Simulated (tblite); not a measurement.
## BeGeP₂: one setting at a time in tblite

Simulated with tblite 0.8.0. This is a test of settings. The cell was built from a prototype and was relaxed with r2SCAN in plane waves (unnamed code). It may be hypothetical. All runs are without spin polarisation.

The symmetry is P-4m2 (No. 115, tetragonal); a = 3.679 Å, c = 5.161 Å in the conventional setting, 17.47 Å³ an atom. Be is surrounded by 4 P at 2.17 Å; P is surrounded by 2 Be at 2.17 Å and 2 Ge at 2.33 Å; Ge is surrounded by 4 P at 2.33 Å.

The base run uses GFN2-xTB on a cluster of 72 atoms.

```python
import json
from ase import Atoms
from ase.build import make_supercell
from ase.units import Bohr, GPa, Hartree
from tblite.interface import Calculator

atoms = Atoms(['Be', 'P', 'Ge', 'P'],
              cell=[[3.67926742, 0.0, 0.0], [0.0, 3.67926742, 0.0], [0.0, 0.0, 5.16136018]],
              scaled_positions=[[0.0, 0.0, 0.0], [0.0, 0.5, 0.223629572], [0.5, 0.5, 0.5], [0.5, 0.0, 0.776370428]],
              pbc=True)
cluster = make_supercell(atoms, [[3, 0, 0], [0, 3, 0], [0, 0, 2]])
calc = Calculator('GFN2-xTB', cluster.numbers, cluster.positions / Bohr, lattice=cluster.cell[:] / Bohr, periodic=cluster.pbc)
calc.set('temperature', 0.02 / Hartree)
calc.set('max-iter', 150)
res = calc.singlepoint()
levels = res.get('orbital-energies') * Hartree
nv = round(res.get('orbital-occupations').sum() / 2)
cells = len(cluster) // len(atoms)
out = {'energy_per_cell': res.get('energy') * Hartree / cells, 'homo': levels[nv - 1], 'lumo': levels[nv],
       'stress': (-res.get('virial') * Hartree / cluster.get_volume() / GPa).tolist(), 'charges': res.get('charges')[:len(atoms)].tolist(), 'electrons': 2 * nv / cells}
json.dump(out, open('results.json', 'w'))
for key, value in out.items():
    print(key, value)
```

Command: `python run.py`. It took 8.3 s on 1 thread of Arm Neoverse V1, on a shared host, peak memory 0.13 GiB.

It converged with a gap of 1.84 eV and a pressure of 5.13 GPa (positive in compression). xTB was fitted to molecules, so gaps, charges and pressures of solids can be far off.

Each further run moved one setting: temperature (electronic temperature in eV); mixer-damping (damping of the charge mixer); accuracy (scale of the thresholds); cluster (size of the cluster in conventional cells). Changes are from the base run, which isn't itself converged in every setting; energies of another Hamiltonian, functional, basis or charge aren't compared, and those at a high electronic temperature are mostly its entropy term.

```tsv
setting	how it ended	gap change (eV)	energy change (meV/atom)	pressure change (GPa)	time (s)
temperature = 0.3	converged	0.00	-4.9	0.23	8.2
mixer-damping = 0.1	converged	0.00	0.0	0.00	7.4
accuracy = 10.0	converged	0.00	0.0	0.00	7.2
temperature = 2.0 (poor on purpose)	converged	0.18	-2241.7	22.24	8.5
cluster = 1x1x1 (poor on purpose)	converged	0.02	2668.7	27.16	1.3
```

mixer-damping = 0.1 changes nothing that matters here. accuracy = 10.0 changes nothing that matters here.

Spin-orbit coupling is left out.
